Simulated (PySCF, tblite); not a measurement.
**C₄H₁₂SeSi₂: geometry, infrared bands and NMR shifts**

What infrared bands and NMR shifts should C₄H₁₂SeSi₂ (`C=CCC[SiH2][SiH2][SeH]`) show?

Computed with tblite 0.8.0 and PySCF 2.14.0, with density-fitted response routines of our own, on a single molecule in the gas phase. Atoms count from 0, in the outputs and in this text.

## (1) The molecule as given

19 atoms, charge 0, multiplicity 1; geometry from: force field or distance geometry start.

Bonds of the start (Å): C0–C1 1.34, C1–C2 1.51, C2–C3 1.51, C3–Si4 1.87, Si4–Si5 2.24, Si5–Se6 2.28, C0–H7 1.09, C0–H8 1.08, C1–H9 1.09, C2–H10 1.11, C2–H11 1.12, C3–H12 1.12, C3–H13 1.11, Si4–H14 1.47, Si4–H15 1.47, Si5–H16 1.46, Si5–H17 1.47, Se6–H18 1.54.

## (2) Optimising the geometry with GFN2-xTB

Job settings and geometry (Å):

```
{"job": {"kind": "relax", "xc": "GFN2-xTB", "basis": "xTB"}, "charge": 0, "multiplicity": 1}
C     -2.527800     0.831200     1.389400
C     -2.506100    -0.009500     0.348300
C     -1.256100    -0.191300    -0.477000
C     -0.172600    -0.918000     0.287600
Si     1.351800    -1.183800    -0.756100
Si     2.248000     0.792100    -1.295100
Se     2.571000     2.005100     0.610100
H     -3.441600     0.953300     1.972200
H     -1.658500     1.416400     1.663900
H     -3.401900    -0.570200     0.102400
H     -0.904700     0.808100    -0.811800
H     -1.535800    -0.778800    -1.383700
H     -0.549200    -1.919800     0.629100
H      0.128300    -0.344400     1.192000
H      0.988500    -1.899600    -1.987800
H      2.334800    -1.963200     0.010100
H      1.341200     1.524900    -2.182100
H      3.540400     0.575400    -1.967600
H      3.440700     0.881200     1.201700
```

Run with:

```bash
> OMP_NUM_THREADS=1 python probes_run.py task.json out
```

One launch serves the whole session: the jobs run in the order shown.

Output:

```text
step      E/eV     max force
  0    -578.99593    1.281
  1    -579.11090    0.954
  2    -579.16707    0.735
  3    -579.19476    0.393
  4    -579.21546    0.431
  5    -579.23549    0.508
  6    -579.26442    0.605
  7    -579.28377    0.377
  8    -579.29688    0.212
  9    -579.30474    0.189
 10    -579.31092    0.225
 11    -579.31624    0.205
 12    -579.31951    0.113
 13    -579.32098    0.102
 14    -579.32195    0.080
 15    -579.32288    0.109
 16    -579.32377    0.104
 17    -579.32463    0.081
 18    -579.32551    0.072
 19    -579.32638    0.064
 20    -579.32706    0.073
 21    -579.32759    0.069
 22    -579.32815    0.066
 23    -579.32885    0.072
 24    -579.32965    0.070
 25    -579.33039    0.054
 26    -579.33105    0.050
 27    -579.33176    0.063
 28    -579.33266    0.077
 29    -579.33371    0.081
 30    -579.33489    0.088
 31    -579.33637    0.105
 32    -579.33827    0.115
 33    -579.34038    0.101
 34    -579.34218    0.090
 35    -579.34358    0.097
 36    -579.34509    0.115
 37    -579.34709    0.153
 38    -579.34913    0.123
 39    -579.35056    0.083
 40    -579.35149    0.070
 41    -579.35244    0.096
 42    -579.35354    0.153
 43    -579.35507    0.159
 44    -579.35658    0.108
 45    -579.35799    0.105
 46    -579.35886    0.097
 47    -579.36099    0.088
 48    -579.36235    0.091
 49    -579.36330    0.075
 50    -579.36409    0.060
 51    -579.36495    0.064
 52    -579.36599    0.068
 53    -579.36690    0.078
 54    -579.36807    0.098
 55    -579.36945    0.098
 56    -579.37096    0.086
 57    -579.37216    0.073
 58    -579.37304    0.071
 59    -579.37370    0.089
 60    -579.37444    0.074
 61    -579.37543    0.070
 62    -579.37635    0.074
 63    -579.37704    0.054
 64    -579.37766    0.057
 65    -579.37817    0.048
 66    -579.37863    0.060
 67    -579.37898    0.048
 68    -579.37925    0.038
 69    -579.37948    0.038
 70    -579.37974    0.049
 71    -579.38002    0.050
 72    -579.38027    0.032
 73    -579.38047    0.028
 74    -579.38066    0.045
 75    -579.38088    0.067
 76    -579.38116    0.066
 77    -579.38148    0.040
 78    -579.38178    0.040
 79    -579.38207    0.045
 80    -579.38239    0.057
 81    -579.38269    0.042
 82    -579.38293    0.037
 83    -579.38317    0.039
 84    -579.38345    0.047
 85    -579.38375    0.046
 86    -579.38398    0.026
 87    -579.38415    0.026
 88    -579.38431    0.034
 89    -579.38452    0.045
 90    -579.38473    0.038
 91    -579.38487    0.027
 92    -579.38496    0.023
 93    -579.38503    0.021
 94    -579.38510    0.017
 95    -579.38515    0.016
 96    -579.38518    0.012
 97    -579.38521    0.012
 98    -579.38525    0.014
 99    -579.38529    0.015
100    -579.38533    0.016
101    -579.38536    0.015
102    -579.38539    0.013
103    -579.38543    0.019
104    -579.38549    0.017
105    -579.38555    0.028
106    -579.38559    0.014
107    -579.38562    0.013
108    -579.38566    0.012
109    -579.38572    0.016
110    -579.38580    0.019
111    -579.38588    0.022
112    -579.38596    0.023
113    -579.38604    0.021
114    -579.38613    0.020
115    -579.38626    0.026
116    -579.38638    0.023
117    -579.38649    0.023
118    -579.38659    0.023
119    -579.38668    0.021
120    -579.38679    0.022
121    -579.38686    0.018
122    -579.38692    0.016
123    -579.38698    0.016
124    -579.38706    0.027
125    -579.38717    0.034
126    -579.38730    0.026
127    -579.38739    0.016
128    -579.38745    0.015
129    -579.38750    0.018
130    -579.38758    0.025
131    -579.38771    0.030
132    -579.38789    0.026
133    -579.38806    0.029
134    -579.38821    0.030
135    -579.38839    0.038
136    -579.38859    0.044
137    -579.38888    0.045
138    -579.38922    0.052
139    -579.38951    0.035
140    -579.38972    0.026
141    -579.38983    0.022
142    -579.38990    0.035
143    -579.39000    0.020
144    -579.39012    0.017
145    -579.39020    0.010
146    -579.39023    0.015
147    -579.39025    0.012
148    -579.39027    0.008
```

The steps of the relaxation: (not every step is listed)

| step | energy from step 0 (eV) | largest force (eV/Å) |
| --- | --- | --- |
| 0 | 0.0000 | 1.2806 |
| 1 | -0.1150 | 0.9542 |
| 2 | -0.1711 | 0.7355 |
| 3 | -0.1988 | 0.3930 |
| 4 | -0.2195 | 0.4310 |
| 5 | -0.2396 | 0.5085 |
| 6 | -0.2685 | 0.6055 |
| 7 | -0.2878 | 0.3774 |
| 8 | -0.3009 | 0.2120 |
| 21 | -0.3317 | 0.0686 |
| 34 | -0.3462 | 0.0896 |
| 47 | -0.3651 | 0.0875 |
| 60 | -0.3785 | 0.0740 |
| 73 | -0.3845 | 0.0279 |
| 86 | -0.3880 | 0.0258 |
| 99 | -0.3894 | 0.0145 |
| 112 | -0.3900 | 0.0232 |
| 125 | -0.3912 | 0.0336 |
| 138 | -0.3933 | 0.0524 |
| 143 | -0.3941 | 0.0197 |
| 144 | -0.3942 | 0.0167 |
| 145 | -0.3943 | 0.0104 |
| 146 | -0.3943 | 0.0153 |
| 147 | -0.3943 | 0.0117 |
| 148 | -0.3943 | 0.0081 |

Distances of close pairs at the start and the end, largest changes first:

```csv
bond,before (Å),after (Å),change (Å)
Se6–H18,1.539,1.434,-0.106
Si4–Si5,2.236,2.329,+0.093
C3–Si4,1.866,1.905,+0.039
Si5–Se6,2.282,2.313,+0.032
C3–H12,1.123,1.092,-0.031
C2–H11,1.116,1.094,-0.022
C2–C3,1.512,1.533,+0.020
C3–H13,1.112,1.093,-0.019
```

The end geometry stands in the next job.

## (3) Infrared spectrum with GFN2-xTB

Job settings and geometry (Å):

```
{"job": {"kind": "ir", "xc": "GFN2-xTB", "basis": "xTB"}, "charge": 0, "multiplicity": 1}
C     -2.572547     1.082382     1.329353
C     -2.309418    -0.010875     0.639129
C     -1.171336    -0.148547    -0.321331
C     -0.137716    -1.149359     0.206617
Si     1.338822    -1.361902    -0.978710
Si     2.356269     0.697019    -1.363850
Se     2.109243     2.127769     0.436882
H     -3.390750     1.136363     2.027634
H     -1.977975     1.975270     1.221174
H     -2.914032    -0.900437     0.768440
H     -0.699265     0.826433    -0.466986
H     -1.549143    -0.493397    -1.288271
H     -0.626090    -2.109719     0.384405
H      0.214267    -0.797837     1.180020
H      0.861434    -1.927744    -2.246575
H      2.273094    -2.328278    -0.385113
H      1.773886     1.528941    -2.417252
H      3.801278     0.646664    -1.603733
H      2.610175     1.216504     1.423777
```

Output:

```text
mode    cm-1     km/mol
  1      19.2      0.30
  2      36.5      0.85
  3      56.2      0.20
  4      76.3      1.61
  5      79.1     14.93
  6      92.6      1.43
  7     148.5      1.41
  8     203.1      2.60
  9     301.3     11.99
 10     318.3     37.57
 11     343.3     31.11
 12     420.8      2.74
 13     441.8      4.44
 14     451.3      1.51
 15     525.7     35.16
 16     555.5      4.20
 17     599.5    272.45
 18     619.8     60.63
 19     636.2    233.87
 20     683.8    295.80
 21     736.4     71.65
 22     770.6    239.53
 23     781.6     37.52
 24     802.6    215.01
 25     896.2      9.47
 26     908.4     21.62
 27     953.7      4.76
 28    1023.0     13.79
 29    1054.2     18.27
 30    1065.3      6.69
 31    1180.2      5.84
 32    1218.0      6.36
 33    1262.4      0.98
 34    1288.2      4.96
 35    1329.8      1.23
 36    1416.3      0.92
 37    1474.1      2.76
 38    1477.1      1.47
 39    1719.3     11.82
 40    2090.5    314.25
 41    2196.9    181.51
 42    2210.7    243.62
 43    2224.5    373.92
 44    2253.2    316.26
 45    2944.2      7.84
 46    2956.3     63.41
 47    2965.1     31.49
 48    2973.1     33.59
 49    3044.4     49.15
 50    3096.1     17.58
 51    3122.0     66.08
```

Which atoms move in the most intense modes:

```csv
cm⁻¹,km/mol,atoms
600,272.4,"H17 65 %, H18 14 %"
636,233.9,"H15 25 %, C1 13 %, H7 10 %"
684,295.8,"H16 45 %, H17 16 %, H18 14 %"
771,239.5,"H16 18 %, H14 18 %, H15 17 %, H17 14 %"
2090,314.2,H18 98 %
2211,243.6,H14 91 %
2224,373.9,H17 90 %
2253,316.3,H16 93 %
```

## (4) Shielding tensors: PBE0/pcSseg-1

Same as in step 3 but for these lines:

```diff
@@ -1,2 +1,2 @@
-{"job": {"kind": "ir", "xc": "GFN2-xTB", "basis": "xTB"}, "charge": 0, "multiplicity": 1}
+{"job": {"kind": "nmr", "xc": "PBE0", "basis": "pcSseg-1"}, "charge": 0, "multiplicity": 1}
 C     -2.572547     1.082382     1.329353
```

Method: GIAO PBE0/pcSseg-1 NMR shielding, non-relativistic, gas phase.

Output:

```text
coarse grid: 70544 points
cycle   1  E = -3139.1084574916  dE = -5.933e-01  |g| = 7.474e-01  |ddm| = 3.931e+00
cycle   2  E = -3139.1080157968  dE =  4.417e-04  |g| = 5.199e-01  |ddm| = 8.253e-01
cycle   3  E = -3139.1571574537  dE = -4.914e-02  |g| = 1.358e-01  |ddm| = 5.671e-01
cycle   4  E = -3139.1619957197  dE = -4.838e-03  |g| = 3.705e-02  |ddm| = 1.572e-01
cycle   5  E = -3139.1622293292  dE = -2.336e-04  |g| = 1.096e-02  |ddm| = 3.719e-02
cycle   6  E = -3139.1622594463  dE = -3.012e-05  |g| = 2.838e-03  |ddm| = 1.031e-02
cycle   7  E = -3139.1622610973  dE = -1.651e-06  |g| = 8.683e-04  |ddm| = 2.977e-03
final grid: 146224 points
cycle   8  E = -3139.1623419767  dE =  2.161e-09  |g| = 1.214e-03  |ddm| = 3.646e-03
cycle   9  E = -3139.1623414776  dE =  4.991e-07  |g| = 1.864e-03  |ddm| = 2.561e-03
cycle  10  E = -3139.1623423460  dE = -8.684e-07  |g| = 1.882e-04  |ddm| = 1.494e-03
cycle  11  E = -3139.1623423555  dE = -9.450e-09  |g| = 1.960e-05  |ddm| = 1.800e-04
cycle  12  E = -3139.1623423555  dE = -7.640e-11  |g| = 6.716e-06  |ddm| = 2.558e-05
converged SCF energy = -3139.1623423555

GIAO shielding tensors (ppm)
atom      isotropic    diamagn.    paramagn.     s11        s22        s33       span
  0 C       65.684     253.957    -188.273    -43.779     83.273    157.558    201.337
  1 C       36.986     256.332    -219.346    -86.722     45.700    151.979    238.701
  2 C      151.353     249.903     -98.550    139.451    144.516    170.091     30.640
  3 C      173.897     254.726     -80.829    163.318    167.589    190.783     27.464
  4 Si     423.645     880.863    -457.218    388.190    410.004    472.740     84.549
  5 Si     416.148     878.975    -462.827    358.220    428.280    461.943    103.723
  6 Se    2323.883    3002.895    -679.012   2104.865   2130.590   2736.194    631.329
  7 H       26.458      27.888      -1.430     23.952     25.221     30.200      6.247
  8 H       26.168      32.473      -6.306     23.139     25.195     30.168      7.029
  9 H       25.531      30.597      -5.066     22.899     25.093     28.603      5.704
 10 H       29.253      34.674      -5.421     24.154     30.442     33.162      9.008
 11 H       29.709      32.316      -2.607     25.296     29.209     34.622      9.326
 12 H       30.641      32.539      -1.898     25.515     29.067     37.341     11.827
 13 H       30.851      34.504      -3.653     27.950     29.781     34.824      6.874
 14 H       27.838      29.414      -1.576     24.109     25.693     33.712      9.603
 15 H       27.709      29.242      -1.533     23.955     25.272     33.901      9.945
 16 H       27.056      28.967      -1.911     23.351     24.923     32.896      9.545
 17 H       26.794      27.603      -0.809     21.117     25.278     33.987     12.869
 18 H       32.199      32.200      -0.001     22.363     26.495     47.739     25.376
```

Wall time 1.7 min (1 thread of Arm Neoverse N1, shared host); peak memory 0.96 GiB.

The references, computed at this level on geometries of the same kind, shield at (ppm): ¹H TMS 31.72, ¹³C TMS 186.9, ²⁹Si TMS 349.2, ⁷⁷Se Me2Se 1758. Their shielding less the atom's gives the shift. The references are single molecules in the gas phase. Atoms listed in one row are averaged.

```
   atoms                             environment  σ (ppm)  δ (ppm)
      C1                               alkene CH     37.0    149.9
      C0                    terminal =CH2 carbon     65.7    121.2
      C2                         allylic sp3 CH2    151.4     35.6
      C3                    sp3 CH2 bonded to Si    173.9     13.0
      H9                hydrogen on an alkene CH    25.53     6.19
      H8      hydrogen on a terminal =CH2 carbon    26.17     5.55
      H7      hydrogen on a terminal =CH2 carbon    26.46     5.26
H16, H17  hydrogen on a silicon bonded to Se, Si    26.93     4.79
H14, H15   hydrogen on a silicon bonded to C, Si    27.77     3.94
H10, H11          hydrogen on an allylic sp3 CH2    29.48     2.24
H12, H13     hydrogen on an sp3 CH2 bonded to Si    30.75     0.97
     H18     hydrogen on a selenium bonded to Si    32.20    -0.48
     Si5           silicon bonded to Se, Si, 2 H    416.1    -67.0
     Si4            silicon bonded to C, Si, 2 H    423.6    -74.5
     Se6                selenium bonded to Si, H     2324     -566
```

Charges from the same density, by scheme (e):

```csv
atoms,Mulliken,IAO,Hirshfeld,ESP fit
C0,-0.15,-0.32,-0.11,-0.48
C1,-0.23,-0.13,-0.04,-0.14
C2,-0.21,-0.25,-0.07,0.00
C3,-0.53,-0.51,-0.15,-0.37
Si4,0.33,0.45,0.25,0.34
Si5,0.30,0.32,0.21,0.13
Se6,-0.41,-0.23,-0.08,-0.26
```

Mayer bond orders: C0–C1 2.00, C1–C2 1.05, C2–C3 1.01, C3–Si4 0.92, Si4–Si5 0.88, Si5–Se6 0.94.

The fields below are evaluated on a grid from the run's orbitals.

Frontier orbitals at PBE0/pcSseg-1, with the share of their density that lies nearest to each atom:

| orbital | energy (eV) | lies on |
| --- | --- | --- |
| HOMO | -6.84 | Se6 72 %; H18 9 % |
| LUMO | -0.71 | Si5 24 %; Se6 17 %; H14, H17 about 10 % each |

ELF in a plane through or near 7 of the atoms.

Ten even steps from ' ' (0.00) to '@' (1.00):
```
                                                        
                                                        
                                                        
                    ..                                  
                ..--++==      ..                        
                ::++**++..  ::==..    ..::              
              ..--::....++======    ..@@@@%%..          
              ::::::****%%%%++**..  ++@@@@@@--          
              --**..==..%%##%%@@++++**@@@@##            
      ..++++--++%%@@%%++==--####**%%::::++              
    ..%%@@@@@@==..++##--    --==--==**%%**++##**..      
    ::@@@@@@@@==....++--    ::--  ..++::::@@@@@@**      
    ..%%@@@@@@++::##%%**++..      --%%++--@@@@@@++      
      ::**++::--####--==%%%%..  ..@@@@@@**++%%##        
              ==##::==::%%@@**    %%@@@@++              
            ..##%%++::::%%%%++    ::##**..              
            ::##%%%%%%%%%%##--                          
              ==**####**++--                            
                ::====--..                              
                                                        
```
The map spans 13.3 Å across and 10.3 Å up, centred on the molecule. Atoms in the plane (x, y in Å): C0 (3.0, -1.0), C1 (2.4, 0.2), Si4 (-1.7, 1.3), H7 (4.0, -1.1), H8 (2.4, -1.9), H9 (3.0, 1.1), H17 (-4.1, -0.9).

log10 of the density (e/Å³) in the same plane.

Ten even steps from '0' (-4.0) to '9' (1.9):
```
0000000000000000000000000000
0000000000100000000000000000
0000000111211100000000000000
0000001223332221100000000000
0000012334443333221111000000
0000012345554444332332100000
0000123456665555444443210000
0000123457986666555664320000
0001233456766676666765320000
0012344556655566667764331000
0123556666554455566765542100
0123566666554444456897653200
0123556566655444456776653200
0012344556665543456665442100
0011233457876543345543321000
0000123456776543233332210000
0000023455655432111111000000
0000012344444321000000000000
0000001233333210000000000000
0000000012221100000000000000
```
The map spans 13.3 Å across and 10.3 Å up, centred on the molecule. Atoms in the plane (x, y in Å): C0 (3.0, -1.0), C1 (2.4, 0.2), Si4 (-1.7, 1.3), H7 (4.0, -1.1), H8 (2.4, -1.9), H9 (3.0, 1.1), H17 (-4.1, -0.9).

On the surface of density 0.002 e/bohr³ the electrostatic potential runs from -0.80 V near Se6 to 1.23 V near Si5.

## (5) Outcome

```
                                                              quantity                                                value
                             strongest single infrared mode (GFN2-xTB)                                2224 cm⁻¹, 374 km/mol
                                          zero-point energy (GFN2-xTB)                                        85.8 kcal/mol
                                ¹³C shifts against TMS (PBE0/pcSseg-1)                         149.9, 121.2, 35.6, 13.0 ppm
¹H shifts against TMS (PBE0/pcSseg-1, means over atoms taken as alike)  6.19, 5.55, 5.26, 4.79, 3.94, 2.24, 0.97, -0.48 ppm
                               ²⁹Si shifts against TMS (PBE0/pcSseg-1)                                     -67.0, -74.5 ppm
                             ⁷⁷Se shifts against Me2Se (PBE0/pcSseg-1)                                             -566 ppm
                                 surface potential, least and greatest                                   -0.80 V and 1.23 V
```

In words: The optimisation took 148 steps and gained 0.394 eV; among the close pairs (by a distance rule), Se6–H18 changed most, from 1.539 to 1.434 Å. All 51 modes are real, so the xTB geometry is a minimum. The strongest single mode, at 2224 cm⁻¹, moves mainly H17. GFN2-xTB is a fitted tight-binding method: band positions and strengths are rough. Its intensities can rank the bands wrongly. C1 (alkene CH) lies farthest downfield among carbon, at 149.9 ppm; as expected for a trigonal carbon in a double bond. The most deshielded hydrogen is H9 (hydrogen on an alkene CH), at 6.19 ppm: attached to an sp2 carbon and in the plane of the double bond. At PBE0/pcSseg-1: Shielding is most anisotropic at Se6 (span 631 ppm, paramagnetic term -679 ppm). By nearest atom (PBE0/pcSseg-1), the HOMO sits on Se6 72 %; H18 9 % and the LUMO on Si5 24 %; Se6 17 %. Spin-orbit coupling is left out, which matters for shieldings and couplings at and beside the heavy atoms.
